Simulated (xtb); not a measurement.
# GFN1-xTB run of C3H10OSi2 (SMILES COC=C([SiH3])[SiH3])

Aim: the vertical ionisation energy of C3H10OSi2 at GFN1-xTB, from 2 runs. 

The calculation is run with xtb 6.7.1.

13 further runs of the same task are left out: 13 set aside as unsound or not needed.

## 1. The structure to begin with

C3H10OSi2 has 16 atoms, charge 0, and is taken as a singlet. As SMILES, `COC=C([SiH3])[SiH3]`. The coordinates come from a GFN2-xTB relaxation. This is one conformer, not always the lowest.

Bond lengths: C1–O2 1.406 Å, O2–C3 1.361 Å, C3–C4 1.333 Å, C4–Si5 1.877 Å, C4–Si6 1.887 Å, C1–H7 1.089 Å, C1–H8 1.096 Å, C1–H9 1.096 Å, C3–H10 1.088 Å, Si5–H11 1.462 Å, Si5–H12 1.468 Å, Si5–H13 1.469 Å, Si6–H14 1.465 Å, Si6–H15 1.467 Å, Si6–H16 1.465 Å. Some angles: C1–O2–C3 116.7°, O2–C3–C4 120.8°, C3–C4–Si5 119.3°, C3–C4–Si6 115.4°, Si5–C4–Si6 125.2°, O2–C1–H7 106.6°, O2–C1–H8 111.3°, O2–C1–H9 111.3°, O2–C3–H10 115.4°, C4–C3–H10 123.8°.

## 2. Energy and gradient at GFN1-xTB

The input, mol.coord:

```
$coord
     -1.356936741049     -1.416217449578      4.915895746079  c
     -1.598084691812     -0.670115781054      2.378239225103  o
      0.584473393086     -0.327168283956      1.063141020453  c
      0.536190890601      0.384389191010     -1.351815583251  c
      3.594107910948      0.837602207479     -3.091932090590  si
     -2.712040447757      0.859938770272     -2.744146894614  si
     -3.267090805082     -1.598613815127      5.657103023941  h
     -0.383878964956     -3.236609522692      5.076446877627  h
     -0.325543119489     -0.002154287782      6.022122522174  h
      2.314045228649     -0.672704705844      2.120064841956  h
      3.062433465785      1.602903493430     -5.693045614831  h
      5.058853527407     -1.519188626109     -3.108750653099  h
      5.131948133907      2.789179068164     -1.855937821517  h
     -4.151029097137     -1.502691317041     -2.639588348139  h
     -2.420417912204      1.635312296467     -5.389763469090  h
     -4.067011873636      2.836138762361     -1.358032782201  h
$end
```

Command:

```
xtb mol.coord --gfn 1 --grad -c 0 --uhf 0 -P 1 | tee mol.out
```

Output:

```text
* xtb version 6.7.1
[...]
          :  # basis functions                  56          :
[...]
          :  # electrons                        36          :
[...]
          :  Hamiltonian                  GFN1-xTB          :
[...]
          :  net charge                          0          :
          :  unpaired electrons                  0          :
[...]
   *** convergence criteria satisfied after 11 iterations ***
[...]
         ::                     SUMMARY                     ::
         :::::::::::::::::::::::::::::::::::::::::::::::::::::
         :: total energy             -20.129915011583 Eh    ::
         :: gradient norm              0.040943993391 Eh/a0 ::
         :: HOMO-LUMO gap              3.984800018551 eV    ::
         ::.................................................::
         :: SCC energy               -20.333213689917 Eh    ::
         :: -> electrostatic           0.039705544880 Eh    ::
         :: repulsion energy           0.209695472049 Eh    ::
         :: dispersion energy         -0.006396793715 Eh    ::
         :: halogen bond corr.         0.000000000000 Eh    ::
         :: add. restraining           0.000000000000 Eh    ::
         :: total charge               0.000000000000 e     ::
         :::::::::::::::::::::::::::::::::::::::::::::::::::::
[...]
        18        2.0000           -0.4233475             -11.5199 (HOMO)
        19                         -0.2769087              -7.5351 (LUMO)
[...]
     #   Z sym  total        # sym  WBO       # sym  WBO       # sym  WBO
 ---------------------------------------------------------------------------
     1   6 c    3.903 --     7 h    0.983     8 h    0.980     9 h    0.980
                             2 o    0.930
     2   8 o    2.230 --     3 c    1.042     1 c    0.930
     3   6 c    3.893 --     4 c    1.655     2 o    1.042    10 h    0.956
                             5 si   0.107
     4   6 c    3.935 --     3 c    1.655     5 si   1.061     6 si   1.010
     5  14 si   4.111 --     4 c    1.061    12 h    0.934    13 h    0.934
                            11 h    0.932     3 c    0.107
     6  14 si   4.116 --     4 c    1.010    16 h    0.934    14 h    0.934
                            15 h    0.932
     7   1 h    1.012 --     1 c    0.983
     8   1 h    1.010 --     1 c    0.980
     9   1 h    1.010 --     1 c    0.980
[...]
          | TOTAL ENERGY              -20.129915011583 Eh   |
          | GRADIENT NORM               0.040943993391 Eh/α |
          | HOMO-LUMO GAP               3.984800018551 eV   |
           -------------------------------------------------
[...]
```

Standard error:

```text
normal termination of xtb
```

Wall time 0.055 s (1 thread of Intel Xeon Platinum 8559C (Emerald Rapids), shared host).

## 3. The doublet cation

The input, struc.xyz:

```xyz
16

C     -0.71806000    -0.74943000     2.60138000
O     -0.84567000    -0.35461000     1.25851000
C      0.30929000    -0.17313000     0.56259000
C      0.28374000     0.20341000    -0.71535000
Si     1.90192000     0.44324000    -1.63618000
Si    -1.43515000     0.45506000    -1.45214000
H     -1.72887000    -0.84595000     2.99361000
H     -0.20314000    -1.71274000     2.68634000
H     -0.17227000    -0.00114000     3.18677000
H      1.22454000    -0.35598000     1.12189000
H      1.62057000     0.84822000    -3.01263000
H      2.67703000    -0.80392000    -1.64508000
H      2.71571000     1.47597000    -0.98212000
H     -2.19663000    -0.79519000    -1.39681000
H     -1.28083000     0.86537000    -2.85214000
H     -2.15217000     1.50082000    -0.71864000
```

Command:

```
xtb struc.xyz --chrg 1 --uhf 1 --grad --gfn 1 --json > out.txt
```

Output:

```text
* xtb version 6.7.1
[...]
          :  # basis functions                  56          :
[...]
          :  # electrons                        35          :
[...]
          :  Hamiltonian                  GFN1-xTB          :
[...]
          :  net charge                          1          :
          :  unpaired electrons                  1          :
[...]
   *** convergence criteria satisfied after 13 iterations ***
[...]
         ::                     SUMMARY                     ::
         :::::::::::::::::::::::::::::::::::::::::::::::::::::
         :: total energy             -19.614303148904 Eh    ::
         :: gradient norm              0.067821500652 Eh/a0 ::
         :: HOMO-LUMO gap              3.840484730400 eV    ::
         ::.................................................::
         :: SCC energy               -19.817601827244 Eh    ::
         :: -> electrostatic           0.114646004474 Eh    ::
         :: repulsion energy           0.209695472055 Eh    ::
         :: dispersion energy         -0.006396793715 Eh    ::
         :: halogen bond corr.         0.000000000000 Eh    ::
         :: add. restraining           0.000000000000 Eh    ::
         :: total charge               1.000000000000 e     ::
         :::::::::::::::::::::::::::::::::::::::::::::::::::::
[...]
        18        1.1900           -0.6076943             -16.5362 (HOMO)
        19                         -0.4665590             -12.6957 (LUMO)
[...]
     #   Z sym  total        # sym  WBO       # sym  WBO       # sym  WBO
 ---------------------------------------------------------------------------
     1   6 C    3.850 --     7 H    0.973     8 H    0.971     9 H    0.971
                             2 O    0.898
     2   8 O    2.253 --     3 C    1.112     1 C    0.898
     3   6 C    3.861 --     4 C    1.613     2 O    1.112    10 H    0.923
     4   6 C    3.558 --     3 C    1.613     5 Si   0.889     6 Si   0.806
     5  14 Si   3.800 --    11 H    0.918     4 C    0.889    12 H    0.870
                            13 H    0.870
     6  14 Si   3.772 --    15 H    0.920    16 H    0.868    14 H    0.867
                             4 C    0.806
     7   1 H    1.001 --     1 C    0.973
     8   1 H    0.995 --     1 C    0.971
     9   1 H    0.995 --     1 C    0.971
    10   1 H    0.982 --     3 C    0.923
[...]
          | TOTAL ENERGY              -19.614303148904 Eh   |
          | GRADIENT NORM               0.067821500652 Eh/α |
          | HOMO-LUMO GAP               3.840484730400 eV   |
           -------------------------------------------------
[...]
```

Standard error:

```text
normal termination of xtb
```

It took 0.062 s on 1 thread of Intel Xeon Platinum 8559C (Emerald Rapids), shared host.

## 4. Summary of results

Level: GFN1-xTB.

| quantity | value |
| --- | --- |
| singlet C3H10OSi2: total energy | -20.12992 Eh |
| singlet C3H10OSi2: dipole moment | 4.07 D |
| singlet C3H10OSi2: HOMO energy | -11.52 eV |
| singlet C3H10OSi2: LUMO energy | -7.54 eV |
| singlet C3H10OSi2: HOMO–LUMO gap | 3.98 eV |
| singlet C3H10OSi2: dispersion energy | -16.79 kJ/mol |
| singlet C3H10OSi2: largest force on an atom | 1.430 eV/Å |
| doublet cation: total energy | -19.61430 Eh |
| doublet cation: HOMO energy (partly filled) | -16.54 eV |
| doublet cation: LUMO energy | -12.70 eV |
| doublet cation: dispersion energy | -16.79 kJ/mol |
| doublet cation: largest force on an atom | 2.136 eV/Å |
| vertical ionisation energy (to the doublet cation) | 14.031 eV |

What this shows: Removing an electron at fixed nuclei costs 14.03 eV (1354 kJ/mol). The largest force (singlet C3H10OSi2) is 1.43 eV/Å: the shape isn't a stationary point for this species at this level. No empirical shift is applied, and without it xTB methods put this difference several eV too high. Mulliken charges (singlet C3H10OSi2) run from -0.39 on O2 to +0.28 on C3. Mulliken charges (doublet cation) run from -0.35 on O2 to +0.42 on Si6.
